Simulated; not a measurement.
**Li + ClNa (NaLiCl) radical: an exchange reaction of three atoms**

A grid of calculations on Li + ClNa (the system Li + ClNa), spin multiplicity 2, to see where the energy is lowest and how it rises around there.

Method: UKS B3LYP-D4/def2-SVPD; program: unnamed code.

### Step 1. Reference: Li radical by itself

Contents of input.yaml:

```yaml
crystal:
  periodic: [false, false, false]
  atoms:
    - { symbol: Li, position_ang: [0.0, 0.0, 0.0] }
magnetization:
  spin_polarized: true
  initial_magnetization: 1
basis:
  gaussian: { orbitals: def2-SVPD }
hamiltonian:
  xc: { name: B3LYP }
```

On the command line:

```bash
dft run input.yaml --threads 1 --pin off --max-ram 2560MiB --backend cpu --events-out ev --progress --plain --runs-dir out
```

What it wrote:

```text
Warning: RAYON_NUM_THREADS=1 ignored (pool sized by the plan → 1); use --threads N
Engine: dft, x86_64-unknown-linux-gnu
Functional definition: B3LYP
  parameter a0 = 0.2
  parameter ax = 0.72
  parameter ac = 0.81
  exchange = (1 - a0 - ax)*slater_x + ax*b88_x + a0*exact_x
  correlation = (1 - ac)*vwn_rpa_c + ac*lyp_c
50 factors; integrals over basis functions are off by at most 2.4e-5 eV
mean field evaluation 1: about -203.6737 eV, gradient 2.5e-1 eV
mean field evaluation 2: about -203.6736 eV, gradient 2.5e-1 eV
mean field evaluation 4: about -203.6765 eV, gradient 3.5e-2 eV
mean field evaluation 8: about -203.6765 eV, gradient 3.7e-6 eV
mean field -203.67652658 eV, -7.4849742950 hartree, gradient 3.7e-6 eV, S^2 0.750001; 0 other end points of the search recorded, 0 dependent functions left out
reference -203.67669936 eV, -7.4849806443 hartree; 2, 1 occupied and 10, 11 virtual orbitals, 50 factors
Total energy: -203.67669936 eV, -7.4849806443 hartree
```

Run time: 0.28 s. Hardware: 1 thread of Intel Xeon at 2.70GHz, shared host; peak memory 0.079 GiB.

### Step 2. Reference: NaCl by itself

Contents of input.yaml:

```yaml
crystal:
  periodic: [false, false, false]
  atoms:
    - { symbol: Cl, position_ang: [0.0, 0.0, 0.0] }
    - { symbol: Na, position_ang: [2.68, 0.0, 0.0] }
basis:
  gaussian: { orbitals: def2-SVPD }
hamiltonian:
  xc: { name: B3LYP }
  dispersion: d4
output:
  forces: true
relax:
  f_tol: 0.003
  max_steps: 120
```

On the command line:

```bash
dft run input.yaml --threads 1 --pin off --max-ram 2560MiB --backend cpu --events-out ev --progress --plain --runs-dir out
```

What it wrote, shortened:

```text
Warning: RAYON_NUM_THREADS=1 ignored (pool sized by the plan → 1); use --threads N
[...]
[... 1 set-up line as earlier in the session ...]
[...]
428 factors; integrals over basis functions are off by at most 1.4e-4 eV
[...]
mean field -16936.12217514 eV, -622.3910102204 hartree, gradient 5.8e-6 eV, S^2 0.000000; 0 other end points of the search recorded, 0 dependent functions left out
[...]
reference -16936.12243606 eV, -622.3910198090 hartree; 14, 14 occupied and 31, 31 virtual orbitals, 428 factors
relax step   1: F+E_penalty+E_count = -16936.15188578 eV  Δ(F+E_penalty+E_count) = +0.000e0 eV  max|allowed force component| = 1.092e0 eV/Å  Δτ_max = 0.0000 Å  (23 SCF iters, accepted)
[...]
relax step   5: F+E_penalty+E_count = -16936.34599192 eV  Δ(F+E_penalty+E_count) = -3.457e-4 eV  max|allowed force component| = 9.543e-3 eV/Å  Δτ_max = 0.0060 Å  (24 SCF iters, accepted)
[...]
relax step   6: F+E_penalty+E_count = -16936.34599892 eV  Δ(F+E_penalty+E_count) = -6.994e-6 eV  max|allowed force component| = 6.370e-4 eV/Å  Δτ_max = 0.0007 Å  (18 SCF iters, accepted)
428 factors; integrals over basis functions are off by at most 1.6e-4 eV
mean field -16936.31693593 eV, -622.3981675474 hartree, gradient 1.1e-5 eV, S^2 0.000000; 1 other end points of the search recorded, 0 dependent functions left out
[...]
reference -16936.31721237 eV, -622.3981777066 hartree; 14, 14 occupied and 31, 31 virtual orbitals, 428 factors
Total energy: -16936.34627536 eV, -622.3992457517 hartree
Atom 0 at     0.147157     0.000000     0.000000 Å, force    -0.000637     0.000000     0.000000 eV/Å
Atom 1 at     2.532843    -0.000000    -0.000000 Å, force     0.000637    -0.000000    -0.000000 eV/Å
Dipole moment:     1.866094     0.000000     0.000000 e Å
```

Wall time 8.9 s (1 thread of Intel Xeon at 2.70GHz, shared host); peak memory 0.1 GiB.

The steps of the relaxation: (the energy doesn't fall at every step)

```
step  energy from step 1 (eV)  largest force component (eV/Å)
   1                   0.0000                          1.0916
   2                  -0.1449                          0.6706
   3                  -0.1396                          0.9840
   4                  -0.1938                          0.0666
   5                  -0.1941                          0.0095
   6                  -0.1941                          0.0006
```

The bond:

```
   bond  before (Å)  after (Å)  change (Å)
Cl1–Na2       2.680      2.386      -0.294
```

### Step 3. The grid

The axes are (1) distance Li1–Cl2: 11 values from 1.840 to 3.840 Å; (2) distance Cl2–Na3: 11 values from 2.144 to 4.144 Å.

Nothing else is relaxed (the angle Li1–Cl2–Na3 is fixed at 140 degrees). Energies count from Li far from the relaxed ClNa (each part in its own basis). Points are written as (first, second).

Of the runs on the grid, 3 are shown in the steps below; the others differ only in the two coordinates.

### Step 4. Point (2.087 Å, 2.562 Å)

Contents of input.yaml:

```yaml
crystal:
  periodic: [false, false, false]
  atoms:
    - { symbol: Li, position_ang: [-2.087, 0.0, 0.0] }
    - { symbol: Cl, position_ang: [0.0, 0.0, 0.0] }
    - { symbol: Na, position_ang: [1.962606, 1.646822, 0.0] }
magnetization:
  spin_polarized: true
  initial_magnetization: 1
basis:
  gaussian: { orbitals: def2-SVPD }
hamiltonian:
  xc: { name: B3LYP }
  dispersion: d4
output:
  forces: true
```

On the command line:

```bash
dft run input.yaml --threads 1 --pin off --max-ram 2560MiB --backend cpu --events-out ev --progress --plain --runs-dir out
```

What it wrote, shortened:

```text
Warning: RAYON_NUM_THREADS=1 ignored (pool sized by the plan → 1); use --threads N
[...]
[... 1 set-up line as earlier in the session ...]
[...]
571 factors; integrals over basis functions are off by at most 3.4e-4 eV
[...]
mean field -17141.17503749 eV, -629.9265639221 hartree, gradient 2.3e-5 eV, S^2 0.750125; 2 other end points of the search recorded, 0 dependent functions left out
[...]
reference -17141.17524161 eV, -629.9265714234 hartree; 16, 15 occupied and 41, 42 virtual orbitals, 571 factors
Total energy: -17141.24162320 eV, -629.9290109019 hartree
Atom 0 at    -2.087000     0.000000     0.000000 Å, force    -0.248114     0.047035    -0.000000 eV/Å
Atom 1 at     0.000000     0.000000     0.000000 Å, force     0.237481    -0.105973     0.000000 eV/Å
Atom 2 at     1.962606     1.646822     0.000000 Å, force     0.010633     0.058939     0.000000 eV/Å
Dipole moment:    -0.281415     0.085370     0.000000 e Å
```

Wall time 7.2 s (1 thread of Intel Xeon at 2.70GHz, shared host); peak memory 0.15 GiB.

That is −28.1 kcal/mol from the zero.

### Step 5. The run at (2.870 Å, 4.144 Å)

Contents of input.yaml:

```yaml
crystal:
  periodic: [false, false, false]
  atoms:
    - { symbol: Li, position_ang: [-2.87, 0.0, 0.0] }
    - { symbol: Cl, position_ang: [0.0, 0.0, 0.0] }
    - { symbol: Na, position_ang: [3.174488, 2.663712, 0.0] }
magnetization:
  spin_polarized: true
  initial_magnetization: 1
basis:
  gaussian: { orbitals: def2-SVPD }
hamiltonian:
  xc: { name: B3LYP }
  dispersion: d4
output:
  forces: true
```

On the command line:

```bash
dft run input.yaml --threads 1 --pin off --max-ram 2560MiB --backend cpu --events-out ev --progress --plain --runs-dir out
```

What it wrote, shortened:

```text
Warning: RAYON_NUM_THREADS=1 ignored (pool sized by the plan → 1); use --threads N
[...]
[... 1 set-up line as earlier in the session ...]
[...]
571 factors; integrals over basis functions are off by at most 6.4e-4 eV
[...]
mean field -17139.79913259 eV, -629.8760003497 hartree, gradient 3.9e-5 eV, S^2 0.750312; 2 other end points of the search recorded, 0 dependent functions left out
[...]
reference -17139.79937561 eV, -629.8760092806 hartree; 16, 15 occupied and 41, 42 virtual orbitals, 571 factors
Total energy: -17139.92538720 eV, -629.8806401210 hartree
Atom 0 at    -2.870000     0.000000     0.000000 Å, force     1.183976     0.004398    -0.000000 eV/Å
Atom 1 at     0.000000     0.000000     0.000000 Å, force    -0.927107     0.207164     0.000000 eV/Å
Atom 2 at     3.174488     2.663712     0.000000 Å, force    -0.256870    -0.211563     0.000000 eV/Å
Dipole moment:    -0.889291     0.369262    -0.000000 e Å
```

Wall time 9 s (1 thread of Intel Xeon at 2.70GHz, shared host); peak memory 0.14 GiB.

That is 2.3 kcal/mol from the zero.

### Step 6. Grid point (3.098 Å, 2.244 Å)

Contents of input.yaml:

```yaml
crystal:
  periodic: [false, false, false]
  atoms:
    - { symbol: Li, position_ang: [-3.098, 0.0, 0.0] }
    - { symbol: Cl, position_ang: [0.0, 0.0, 0.0] }
    - { symbol: Na, position_ang: [1.719004, 1.442415, 0.0] }
magnetization:
  spin_polarized: true
  initial_magnetization: 1
basis:
  gaussian: { orbitals: def2-SVPD }
hamiltonian:
  xc: { name: B3LYP }
  dispersion: d4
output:
  forces: true
```

On the command line:

```bash
dft run input.yaml --threads 1 --pin off --max-ram 2560MiB --backend cpu --events-out ev --progress --plain --runs-dir out
```

What it wrote, shortened:

```text
Warning: RAYON_NUM_THREADS=1 ignored (pool sized by the plan → 1); use --threads N
[...]
[... 1 set-up line as earlier in the session ...]
[...]
571 factors; integrals over basis functions are off by at most 3.4e-4 eV
[...]
mean field -17140.33469652 eV, -629.8956819610 hartree, gradient 2.1e-5 eV, S^2 0.750172; 1 other end points of the search recorded, 0 dependent functions left out
[...]
reference -17140.33491763 eV, -629.8956900868 hartree; 16, 15 occupied and 41, 42 virtual orbitals, 571 factors
Total energy: -17140.47336495 eV, -629.9007779316 hartree
Atom 0 at    -3.098000     0.000000     0.000000 Å, force     0.583965     0.021122    -0.000000 eV/Å
Atom 1 at     0.000000     0.000000     0.000000 Å, force    -1.702622    -0.997854    -0.000000 eV/Å
Atom 2 at     1.719004     1.442415     0.000000 Å, force     1.118657     0.976732     0.000000 eV/Å
Dipole moment:     0.960802     0.666996     0.000000 e Å
```

Run time: 7.6 s. Hardware: 1 thread of Intel Xeon at 2.70GHz, shared host; peak memory 0.15 GiB.

That is −10.4 kcal/mol from the zero.

### Step 7. Energy over the grid

121 points were computed. Energies in kcal/mol, from Li far from the relaxed ClNa (each part in its own basis):

```
distance Cl2–Na3 (Å) ↓, distance Li1–Cl2 (Å) →  1.840  1.940  2.087  2.258  2.448  2.652  2.870  3.098  3.336  3.584  3.840
                                         4.144  −15.1  −19.3  −20.4  −17.2  −11.3   −4.3    2.3    8.6   14.8   20.3   24.9
                                         3.888  −16.0  −20.2  −21.4  −18.4  −12.8   −6.1    0.0    6.1   12.0   17.1   21.4
                                         3.640  −17.0  −21.3  −22.6  −19.9  −14.6   −8.4   −2.6    3.0    8.6   13.4   17.4
                                         3.402  −18.0  −22.5  −24.0  −21.7  −16.8  −11.0   −5.7   −0.5    4.7    9.2   12.8
                                         3.174  −18.8  −23.4  −25.3  −23.4  −18.9  −13.5   −8.7   −3.9    0.9    4.9    8.2
                                         2.956  −19.1  −24.0  −26.2  −24.7  −20.7  −15.7  −11.3   −7.0   −2.6    1.0    3.9
                                         2.752  −19.8  −24.9  −27.5  −26.4  −22.8  −18.2  −14.2  −10.3   −6.4   −3.2   −0.6
                                         2.562  −19.9  −25.2  −28.1  −27.3  −24.1  −19.9  −16.4  −12.9   −9.3   −6.4   −4.2
                                         2.391  −18.0  −23.5  −26.7  −26.3  −23.4  −19.6  −16.4  −13.2  −10.0   −7.4   −5.4
                                         2.244  −13.4  −19.0  −22.5  −22.3  −19.6  −16.1  −13.2  −10.4   −7.4   −5.1   −3.3
                                         2.144   −7.4  −13.1  −16.7  −16.7  −14.2  −10.9   −8.2   −5.6   −2.8   −0.5    1.2
```

The dipole moment (D) at each point:

```tsv
distance Cl2–Na3 (Å) ↓, distance Li1–Cl2 (Å) →	1.840	1.940	2.087	2.258	2.448	2.652	2.870	3.098	3.336	3.584	3.840
4.144	7.3	7.7	8.2	8.2	6.8	5.5	4.6	4.1	4.0	4.1	4.5
3.888	7.3	7.6	7.9	7.1	5.7	4.7	3.9	3.6	3.6	4.0	4.5
3.640	7.2	7.4	7.0	5.9	4.7	3.8	3.2	3.1	3.4	4.0	4.7
3.402	6.8	6.6	5.8	4.7	3.7	3.0	2.7	2.9	3.5	4.2	5.0
3.174	5.8	5.4	4.5	3.6	2.8	2.3	2.4	3.0	3.8	4.7	5.6
2.956	4.6	4.1	3.4	2.6	2.0	1.9	2.5	3.3	4.3	5.3	6.2
2.752	3.5	3.0	2.3	1.7	1.5	2.0	2.8	3.9	4.9	6.0	7.0
2.562	2.4	2.0	1.4	1.1	1.5	2.4	3.4	4.5	5.6	6.7	7.8
2.391	1.5	1.1	0.7	1.0	1.9	2.9	4.0	5.1	6.2	7.4	8.4
2.244	0.8	0.5	0.6	1.3	2.3	3.3	4.5	5.6	6.8	7.8	8.7
2.144	0.4	0.2	0.8	1.6	2.6	3.7	4.8	5.9	7.1	8.1	8.7
```

### Step 8. What came out

| quantity | value |
| --- | --- |
| lowest point | (2.087 Å, 2.562 Å), −28.1 kcal/mol |
| highest computed point | (3.840 Å, 4.144 Å), 53.0 kcal/mol above the lowest |
| dipole moment (D) | 0.2 at (1.940 Å, 2.144 Å) to 8.7 at (3.840 Å, 2.144 Å); 1.4 at the lowest point |
| time for the whole task | 17 min on 1 thread, shared host |

The lowest computed point is at (2.087 Å, 2.562 Å), −28.1 kcal/mol from Li far from the relaxed ClNa (each part in its own basis). It is the only kind of minimum in the scanned range. The highest computed point, (3.840 Å, 4.144 Å), lies 53.0 kcal/mol above the lowest. Round the minimum the valley is somewhat tilted: raising distance Li1–Cl2 shifts the best value of distance Cl2–Na3 downwards (coupling k₁₂/√(k₁₁k₂₂) about 0.1).
